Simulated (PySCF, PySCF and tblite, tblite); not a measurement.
# C₆H₁₂O: conformers and averaged spectra, part 3 of 4

PySCF and tblite. Atoms count from 0.

### Step 16. Couplings, conformer 1: B3LYP/pcSseg-1+pcJ-1

What the job is given:

```
{"job": {"xc": "B3LYP", "basis": {"default": "pcSseg-1", "H": "pcJ-1"}, "nuclei": ["H", "F", "P", "Si", "B"], "kind": "j"}, "charge": 0, "multiplicity": 1}
O      2.642879    -0.028129    -0.141292
C      1.263141    -0.095721    -0.402410
C      0.570970     1.246736    -0.190632
C     -0.921241     1.173690    -0.496932
C     -1.602747     0.074389     0.311699
C     -0.917118    -1.272196     0.103082
C      0.575402    -1.190732     0.406726
H      2.749497     0.198063     0.789435
H      1.185012    -0.358414    -1.473200
H      1.071572     2.011662    -0.805259
H      0.714884     1.545324     0.866123
H     -1.058838     0.969290    -1.574305
H     -1.398668     2.148289    -0.306242
H     -1.565373     0.337574     1.384723
H     -2.670275     0.007580     0.046128
H     -1.391400    -2.048986     0.724230
H     -1.055301    -1.590384    -0.946233
H      0.719401    -0.966899     1.481787
H      1.078400    -2.151884     0.215110
```

The program printed:

```text
coarse grid: 15048 points
cycle   1  E = -310.8974772876  dE =  7.077e-01  |g| = 7.493e-01  |ddm| = 3.254e+00
cycle   2  E = -310.7976240695  dE =  9.985e-02  |g| = 1.052e+00  |ddm| = 1.594e+00
cycle   3  E = -311.0130209680  dE = -2.154e-01  |g| = 8.222e-02  |ddm| = 1.022e+00
cycle   4  E = -311.0139189400  dE = -8.980e-04  |g| = 4.477e-02  |ddm| = 8.990e-02
cycle   5  E = -311.0143594893  dE = -4.405e-04  |g| = 9.048e-03  |ddm| = 4.581e-02
cycle   6  E = -311.0143769782  dE = -1.749e-05  |g| = 1.597e-03  |ddm| = 1.025e-02
cycle   7  E = -311.0143775019  dE = -5.236e-07  |g| = 4.760e-04  |ddm| = 1.497e-03
final grid: 142920 points
cycle   8  E = -311.0839698784  dE = -6.452e-05  |g| = 6.212e-03  |ddm| = 3.415e-02
cycle   9  E = -311.0839612736  dE =  8.605e-06  |g| = 8.635e-03  |ddm| = 1.222e-02
cycle  10  E = -311.0839793790  dE = -1.811e-05  |g| = 8.415e-04  |ddm| = 7.595e-03
cycle  11  E = -311.0839794906  dE = -1.116e-07  |g| = 3.473e-04  |ddm| = 9.907e-04
cycle  12  E = -311.0839795106  dE = -1.994e-08  |g| = 6.761e-05  |ddm| = 2.938e-04
cycle  13  E = -311.0839795114  dE = -8.781e-10  |g| = 7.605e-06  |ddm| = 6.883e-05
converged SCF energy = -311.0839795114

Indirect spin-spin couplings (Hz)
  i      j    bonds     total        FC       PSO       DSO        SD
  7 H    8 H    3     16.758    17.284     3.826    -4.352         -
  7 H    9 H    4     -0.389    -0.201     0.477    -0.665         -
  7 H   11 H    5     -0.191     0.047     1.207    -1.444         -
  7 H   12 H    5     -0.243    -0.096     0.838    -0.985         -
  7 H   14 H    6     -0.222    -0.038     0.998    -1.182         -
  7 H   15 H    5     -0.243    -0.096     0.836    -0.982         -
  7 H   16 H    5     -0.192     0.045     1.205    -1.442         -
  7 H   18 H    4     -0.387    -0.201     0.469    -0.656         -
  8 H    9 H    3      4.554     4.551    -0.067     0.070         -
  8 H   10 H    3     11.408    11.821     2.156    -2.568         -
  8 H   12 H    4     -0.696    -0.499     1.173    -1.370         -
  8 H   13 H    5     -0.217     0.022     1.164    -1.403         -
  8 H   15 H    4     -0.697    -0.500     1.174    -1.371         -
  8 H   17 H    3     11.404    11.817     2.155    -2.567         -
  8 H   18 H    3      4.552     4.549    -0.067     0.070         -
  9 H   10 H    2    -13.774   -13.841     1.696    -1.630         -
  9 H   11 H    3      3.892     3.929     0.064    -0.102         -
  9 H   12 H    3      3.589     3.673     0.214    -0.298         -
  9 H   13 H    4     -0.581    -0.366     1.218    -1.433         -
  9 H   14 H    4      1.306     1.516     1.443    -1.652         -
  9 H   17 H    4     -0.550    -0.323     1.262    -1.489         -
  9 H   18 H    4      2.016     2.277     1.529    -1.789         -
 10 H   11 H    3     14.245    14.618     2.176    -2.549         -
 10 H   12 H    3      4.269     4.317     0.057    -0.105         -
 10 H   14 H    4     -0.484    -0.268     1.213    -1.429         -
 10 H   16 H    5     -0.263    -0.014     1.201    -1.449         -
 10 H   18 H    4     -0.550    -0.323     1.262    -1.489         -
 11 H   12 H    2    -15.212   -15.208     1.844    -1.849         -
 11 H   13 H    3     14.226    14.616     2.228    -2.618         -
 11 H   14 H    3      4.149     4.205     0.098    -0.154         -
 11 H   15 H    4     -0.530    -0.301     1.239    -1.468         -
 11 H   16 H    4     -0.152    -0.323    -1.222     1.393         -
 11 H   17 H    5     -0.263    -0.014     1.201    -1.449         -
 12 H   13 H    3      4.150     4.209     0.101    -0.161         -
 12 H   14 H    3      3.111     3.212     0.257    -0.359         -
 12 H   15 H    4      2.003     2.217     1.466    -1.681         -
 12 H   16 H    4     -0.530    -0.302     1.239    -1.467         -
 13 H   14 H    2    -14.878   -14.869     1.864    -1.873         -
 13 H   15 H    3      4.158     4.218     0.099    -0.158         -
 13 H   16 H    3     14.219    14.609     2.228    -2.618         -
 13 H   18 H    4     -0.582    -0.366     1.218    -1.433         -
 14 H   15 H    3      3.104     3.206     0.258    -0.359         -
 14 H   16 H    3      4.157     4.213     0.097    -0.153         -
 14 H   17 H    4     -0.485    -0.269     1.213    -1.429         -
 14 H   18 H    4      1.304     1.514     1.442    -1.652         -
 15 H   16 H    2    -15.206   -15.201     1.845    -1.849         -
 15 H   17 H    3      4.282     4.330     0.054    -0.101         -
 15 H   18 H    3      3.579     3.663     0.214    -0.298         -
 16 H   17 H    3     14.236    14.609     2.176    -2.549         -
 16 H   18 H    3      3.901     3.939     0.064    -0.102         -
 17 H   18 H    2    -13.788   -13.854     1.696    -1.629         -
```

Run time: 29 s. Hardware: 1 thread of AMD EPYC 9B14, shared host; peak memory 1.1 GiB.

This run: HOMO -7.25 eV, LUMO 1.03 eV; dipole 1.73 D.

### Step 17. Couplings, conformer 2: B3LYP/pcSseg-1+pcJ-1

What the job is given:

```
{"job": {"xc": "B3LYP", "basis": {"default": "pcSseg-1", "H": "pcJ-1"}, "nuclei": ["H", "F", "P", "Si", "B"], "kind": "j"}, "charge": 0, "multiplicity": 1}
O      2.532859     0.618126    -0.160743
C      1.226600     0.202102    -0.474156
C      0.444963     1.428507    -0.913830
C     -1.006333     1.087907    -1.231753
C     -1.689656     0.398546    -0.054899
C     -0.908459    -0.832155     0.394872
C      0.542503    -0.480697     0.705844
H      3.027944    -0.153533     0.133342
H      1.240452    -0.515005    -1.324992
H      0.949901     1.885001    -1.779593
H      0.493131     2.167258    -0.094327
H     -1.041186     0.420577    -2.112126
H     -1.555005     1.999752    -1.516570
H     -1.761950     1.108712     0.788617
H     -2.723399     0.121932    -0.318143
H     -1.385388    -1.295026     1.273591
H     -0.936031    -1.592302    -0.407109
H      0.592096     0.209457     1.566715
H      1.107583    -1.385792     0.991765
```

The program printed:

```text
coarse grid: 15048 points
cycle   1  E = -310.8970331676  dE =  7.165e-01  |g| = 7.552e-01  |ddm| = 3.255e+00
cycle   2  E = -310.7840112864  dE =  1.130e-01  |g| = 1.084e+00  |ddm| = 1.762e+00
cycle   3  E = -311.0143793252  dE = -2.304e-01  |g| = 7.893e-02  |ddm| = 1.162e+00
cycle   4  E = -311.0151779144  dE = -7.986e-04  |g| = 4.501e-02  |ddm| = 9.224e-02
cycle   5  E = -311.0156248156  dE = -4.469e-04  |g| = 8.852e-03  |ddm| = 4.726e-02
cycle   6  E = -311.0156415341  dE = -1.672e-05  |g| = 1.565e-03  |ddm| = 1.025e-02
cycle   7  E = -311.0156420327  dE = -4.986e-07  |g| = 5.050e-04  |ddm| = 1.582e-03
final grid: 142920 points
cycle   8  E = -311.0839639909  dE = -5.475e-05  |g| = 5.922e-03  |ddm| = 3.150e-02
cycle   9  E = -311.0839553497  dE =  8.641e-06  |g| = 8.439e-03  |ddm| = 1.209e-02
cycle  10  E = -311.0839726738  dE = -1.732e-05  |g| = 6.197e-04  |ddm| = 7.487e-03
cycle  11  E = -311.0839727249  dE = -5.103e-08  |g| = 3.358e-04  |ddm| = 8.380e-04
cycle  12  E = -311.0839727436  dE = -1.876e-08  |g| = 5.043e-05  |ddm| = 2.877e-04
cycle  13  E = -311.0839727441  dE = -5.120e-10  |g| = 6.529e-06  |ddm| = 5.671e-05
converged SCF energy = -311.0839727441

Indirect spin-spin couplings (Hz)
  i      j    bonds     total        FC       PSO       DSO        SD
  7 H    8 H    3      1.161     1.322     0.506    -0.667         -
  7 H    9 H    4     -0.585    -0.215     2.113    -2.483         -
  7 H   10 H    4     -0.546    -0.179     2.083    -2.450         -
  7 H   11 H    5     -0.362    -0.152     1.094    -1.304         -
  7 H   12 H    5      0.442     0.689     1.453    -1.700         -
  7 H   13 H    6     -0.184     0.014     0.967    -1.165         -
  7 H   14 H    6     -0.166     0.045     1.138    -1.349         -
  7 H   17 H    4     -0.318    -0.177     0.206    -0.347         -
  8 H    9 H    3      4.778     4.786    -0.089     0.081         -
  8 H   10 H    3     11.283    11.685     2.176    -2.578         -
  8 H   12 H    4     -0.644    -0.446     1.173    -1.372         -
  8 H   13 H    5     -0.214     0.024     1.162    -1.399         -
  8 H   15 H    4     -0.763    -0.567     1.175    -1.370         -
  8 H   17 H    3     11.103    11.504     2.159    -2.560         -
  8 H   18 H    3      4.780     4.793    -0.059     0.046         -
  9 H   10 H    2    -14.451   -14.506     1.687    -1.632         -
  9 H   11 H    3      3.929     3.966     0.061    -0.099         -
  9 H   12 H    3      3.639     3.720     0.212    -0.293         -
  9 H   13 H    4     -0.589    -0.376     1.221    -1.435         -
  9 H   14 H    4      1.274     1.483     1.443    -1.652         -
  9 H   15 H    5      0.156     0.412     1.454    -1.710         -
  9 H   17 H    4     -0.566    -0.339     1.273    -1.500         -
  9 H   18 H    4      2.137     2.403     1.528    -1.793         -
 10 H   11 H    3     14.843    15.213     2.189    -2.560         -
 10 H   12 H    3      4.348     4.400     0.085    -0.136         -
 10 H   14 H    4     -0.512    -0.296     1.221    -1.437         -
 10 H   16 H    5     -0.272    -0.022     1.206    -1.456         -
 10 H   18 H    4     -0.573    -0.339     1.257    -1.490         -
 11 H   12 H    2    -15.165   -15.162     1.842    -1.845         -
 11 H   13 H    3     14.251    14.641     2.227    -2.617         -
 11 H   14 H    3      4.193     4.247     0.089    -0.143         -
 11 H   15 H    4     -0.543    -0.315     1.242    -1.470         -
 11 H   17 H    5     -0.270    -0.021     1.210    -1.459         -
 12 H   13 H    3      4.206     4.263     0.093    -0.150         -
 12 H   14 H    3      3.082     3.184     0.260    -0.362         -
 12 H   15 H    4      1.841     2.056     1.466    -1.681         -
 12 H   16 H    4     -0.545    -0.317     1.242    -1.471         -
 13 H   14 H    2    -14.815   -14.804     1.871    -1.882         -
 13 H   15 H    3      4.177     4.236     0.094    -0.153         -
 13 H   16 H    3     14.241    14.631     2.228    -2.618         -
 13 H   18 H    4     -0.578    -0.362     1.208    -1.424         -
 14 H   15 H    3      3.094     3.196     0.262    -0.365         -
 14 H   16 H    3      4.197     4.252     0.092    -0.147         -
 14 H   17 H    4     -0.512    -0.295     1.223    -1.440         -
 14 H   18 H    4      1.115     1.324     1.435    -1.645         -
 15 H   16 H    2    -15.102   -15.100     1.850    -1.852         -
 15 H   17 H    3      4.288     4.344     0.090    -0.146         -
 15 H   18 H    3      3.583     3.660     0.174    -0.251         -
 16 H   17 H    3     14.787    15.160     2.187    -2.560         -
 16 H   18 H    3      3.925     3.959     0.038    -0.072         -
 17 H   18 H    2    -13.575   -13.639     1.699    -1.634         -
```

It took 29 s on 1 thread of AMD EPYC 9B14, shared host; peak memory 1.1 GiB.

In short: HOMO -7.32 eV, LUMO 1.00 eV; dipole 1.59 D.

### Step 18. Couplings, conformer 3: B3LYP/pcSseg-1+pcJ-1

What the job is given:

```
{"job": {"xc": "B3LYP", "basis": {"default": "pcSseg-1", "H": "pcJ-1"}, "nuclei": ["H", "F", "P", "Si", "B"], "kind": "j"}, "charge": 0, "multiplicity": 1}
O     -2.117463     0.453704     0.445027
C     -1.259949     0.154713    -0.634610
C     -0.635390    -1.233912    -0.488274
C      0.382492    -1.279960     0.648269
C      1.457912    -0.210955     0.477633
C      0.842658     1.177870     0.332868
C     -0.176075     1.220874    -0.803031
H     -1.591757     0.457583     1.251182
H     -1.911474     0.162475    -1.523366
H     -0.136054    -1.501293    -1.436188
H     -1.438210    -1.970524    -0.327018
H      0.835890    -2.281904     0.714571
H     -0.136023    -1.127412     1.613949
H      2.164716    -0.234647     1.322794
H      2.048333    -0.437865    -0.428415
H      0.348859     1.461032     1.281882
H      1.625697     1.936085     0.172482
H     -0.655867     2.210433    -0.863452
H      0.341902     1.052951    -1.763767
```

The program printed:

```text
coarse grid: 15048 points
cycle   1  E = -310.8936122909  dE =  7.054e-01  |g| = 7.561e-01  |ddm| = 3.254e+00
cycle   2  E = -310.7767828232  dE =  1.168e-01  |g| = 1.096e+00  |ddm| = 1.675e+00
cycle   3  E = -311.0106120418  dE = -2.338e-01  |g| = 9.709e-02  |ddm| = 1.126e+00
cycle   4  E = -311.0120840398  dE = -1.472e-03  |g| = 4.415e-02  |ddm| = 1.065e-01
cycle   5  E = -311.0125046966  dE = -4.207e-04  |g| = 1.170e-02  |ddm| = 4.804e-02
cycle   6  E = -311.0125338322  dE = -2.914e-05  |g| = 1.895e-03  |ddm| = 1.334e-02
cycle   7  E = -311.0125346075  dE = -7.753e-07  |g| = 5.195e-04  |ddm| = 2.020e-03
final grid: 142920 points
cycle   8  E = -311.0822841516  dE = -7.444e-05  |g| = 6.856e-03  |ddm| = 4.045e-02
cycle   9  E = -311.0822735492  dE =  1.060e-05  |g| = 9.598e-03  |ddm| = 1.382e-02
cycle  10  E = -311.0822957530  dE = -2.220e-05  |g| = 8.578e-04  |ddm| = 8.515e-03
cycle  11  E = -311.0822958683  dE = -1.153e-07  |g| = 3.556e-04  |ddm| = 1.034e-03
cycle  12  E = -311.0822958891  dE = -2.079e-08  |g| = 8.858e-05  |ddm| = 3.223e-04
cycle  13  E = -311.0822958906  dE = -1.493e-09  |g| = 9.951e-06  |ddm| = 9.444e-05
cycle  14  E = -311.0822958906  dE = -2.183e-11  |g| = 3.155e-06  |ddm| = 1.625e-05
converged SCF energy = -311.0822958906

Indirect spin-spin couplings (Hz)
  i      j    bonds     total        FC       PSO       DSO        SD
  7 H    8 H    3     16.775    17.290     3.793    -4.308         -
  7 H    9 H    4     -0.965    -0.605     1.586    -1.946         -
  7 H   10 H    4     -0.428    -0.230     0.281    -0.478         -
  7 H   11 H    5     -0.154    -0.067     0.569    -0.656         -
  7 H   14 H    6     -0.362    -0.192     0.759    -0.928         -
  7 H   16 H    5     -0.156    -0.068     0.571    -0.659         -
  7 H   17 H    4     -0.428    -0.230     0.286    -0.485         -
  7 H   18 H    4     -0.965    -0.605     1.586    -1.947         -
  8 H    9 H    3      3.361     3.336    -0.197     0.222         -
  8 H   10 H    3      3.554     3.589     0.075    -0.110         -
  8 H   11 H    4      0.167     0.386     1.439    -1.658         -
  8 H   12 H    4     -0.916    -0.625     1.366    -1.657         -
  8 H   13 H    5      0.580     0.853     1.456    -1.729         -
  8 H   14 H    5      0.160     0.342     0.787    -0.969         -
  8 H   15 H    4     -0.914    -0.624     1.366    -1.657         -
  8 H   16 H    4      0.169     0.388     1.439    -1.657         -
  8 H   17 H    3      3.556     3.591     0.076    -0.110         -
  8 H   18 H    3      3.359     3.334    -0.197     0.222         -
  9 H   10 H    2    -14.898   -14.923     1.809    -1.784         -
  9 H   11 H    3      4.813     4.862     0.085    -0.134         -
  9 H   12 H    3     15.367    15.742     2.168    -2.543         -
  9 H   13 H    4     -0.564    -0.342     1.227    -1.449         -
  9 H   15 H    5     -0.273    -0.010     1.215    -1.478         -
  9 H   18 H    4      0.801     0.609    -1.284     1.476         -
 10 H   11 H    3      3.120     3.197     0.199    -0.277         -
 10 H   12 H    3      4.137     4.157    -0.034     0.015         -
 10 H   13 H    4      1.538     1.750     1.448    -1.660         -
 10 H   14 H    4     -0.562    -0.349     1.227    -1.439         -
 10 H   16 H    5      0.449     0.709     1.474    -1.733         -
 10 H   17 H    4      2.140     2.402     1.531    -1.792         -
 11 H   12 H    2    -15.841   -15.882     1.708    -1.667         -
 11 H   13 H    3      3.307     3.405     0.233    -0.331         -
 11 H   14 H    3      4.060     4.117     0.102    -0.158         -
 11 H   15 H    4     -0.536    -0.318     1.221    -1.438         -
 11 H   16 H    4      1.772     1.988     1.459    -1.674         -
 11 H   17 H    5      0.448     0.708     1.474    -1.733         -
 12 H   13 H    3      4.045     4.084     0.046    -0.084         -
 12 H   14 H    3     14.385    14.762     2.181    -2.558         -
 12 H   16 H    4     -0.535    -0.317     1.221    -1.438         -
 12 H   18 H    5     -0.274    -0.011     1.215    -1.478         -
 13 H   14 H    2    -14.853   -14.847     1.855    -1.861         -
 13 H   15 H    3      4.051     4.089     0.046    -0.084         -
 13 H   16 H    3      3.301     3.399     0.233    -0.331         -
 13 H   17 H    4      1.536     1.749     1.448    -1.660         -
 13 H   18 H    4     -0.564    -0.343     1.227    -1.449         -
 14 H   15 H    3     14.387    14.764     2.181    -2.558         -
 14 H   16 H    3      4.067     4.123     0.101    -0.157         -
 14 H   17 H    4     -0.562    -0.350     1.227    -1.440         -
 15 H   16 H    2    -15.831   -15.871     1.709    -1.669         -
 15 H   17 H    3      4.140     4.159    -0.034     0.015         -
 15 H   18 H    3     15.364    15.738     2.168    -2.543         -
 16 H   17 H    3      3.116     3.193     0.200    -0.277         -
 16 H   18 H    3      4.822     4.870     0.083    -0.132         -
 17 H   18 H    2    -14.902   -14.927     1.808    -1.783         -
```

Run time: 30 s. Hardware: 1 thread of AMD EPYC 9B14, shared host; peak memory 1.1 GiB.

In short: HOMO -7.28 eV, LUMO 0.76 eV; dipole 1.81 D.

(Part 3 of 4 ends here.)
